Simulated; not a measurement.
# SiS2: the cost of one run

Computed with an electronic-structure code (DFT PBE, scalar-relativistic, plane waves, PAW, unless a step's input says otherwise).

1 further run of the same task is left out (it didn't finish). Runs told in other sessions of the task aren't counted.

### 1 The starting structure

Symmetry: P6_322, No. 182, hexagonal system. The conventional cell has a = 5.099 Å, b = 5.099 Å, c = 8.629 Å, α = 90.00°, β = 90.00°, γ = 120.00°. Si (site symmetry 3) is surrounded by 4 O at 1.62 Å. O (site symmetry 2) has 2 Si at 1.62 Å in its first shell of neighbours. Around O (site symmetry 32) lie 2 Si at 1.62 Å.

Structure file:

```
Si O
1.0
     5.09930    0.00000    0.00000
    -2.54965    4.41613    0.00000
     0.00000    0.00000    8.62857
Si O
4 8
Cartesian
  2.5497 1.4720 8.0867
  2.5497 1.4720 4.8561
  0.0000 2.9441 0.5418
  0.0000 2.9441 3.7724
  -1.0642 1.8432 0.0000
  1.0642 1.8432 4.3143
  2.9710 0.0000 4.3143
  1.4855 2.5729 0.0000
  -1.4855 2.5729 4.3143
  2.5497 1.4720 6.4714
  0.0000 2.9441 2.1571
  2.1283 0.0000 0.0000
```

It goes back to an entry of the Materials Project, which need not be the stable form.

This cell was relaxed beforehand with the same method: volume 16.19 Å³/atom, gap on the mesh 5.46 eV.

### 2 Swap O → S

SiS2 starts from the relaxed positions of SiO2, with all lengths scaled by 1.192, a guess from tabulated radii.

### 3 A first look at the start (SiS2)

input.yaml reads:

```yaml
crystal:
  lattice:
    - [6.0775039351, 0.0, 0.0]
    - [-3.0387519675, 5.2632727994, 0.0]
    - [0.0, 0.0, 10.2837974998]
  atoms:
    - { symbol: Si, position: [0.6666666667, 0.3333333333, 0.9372042256] }
    - { symbol: Si, position: [0.6666666667, 0.3333333333, 0.5627957744] }
    - { symbol: Si, position: [0.3333333333, 0.6666666667, 0.0627957744] }
    - { symbol: Si, position: [0.3333333333, 0.6666666667, 0.4372042256] }
    - { symbol: S, position: [0.0, 0.4173773081, 0.0] }
    - { symbol: S, position: [0.4173773081, 0.4173773081, 0.5] }
    - { symbol: S, position: [0.5826226919, 0.0, 0.5] }
    - { symbol: S, position: [0.5826226919, 0.5826226919, 0.0] }
    - { symbol: S, position: [0.0, 0.5826226919, 0.5] }
    - { symbol: S, position: [0.6666666667, 0.3333333333, 0.75] }
    - { symbol: S, position: [0.3333333333, 0.6666666667, 0.25] }
    - { symbol: S, position: [0.4173773081, 0.0, 0.0] }
basis:
  ecutwfc: 420
kpoints:
  mp_grid: { grid: [3, 3, 2] }
hamiltonian:
  xc: pbe
scf:
  occupations: { method: gaussian, width: 0.1 }
output:
  forces: true
  stress: true
  eigenvalues: true
```

On the command line:

```sh
$ dft run input.yaml --threads 2 --pin off --max-ram 5120MiB --backend cpu --events-out ev --progress --plain --runs-dir out
```

**Question.** How long does this run take on 2 threads of Arm Neoverse V1, shared host, and how much memory does it need?

About 3.8 s, with a peak of 0.49 GiB.
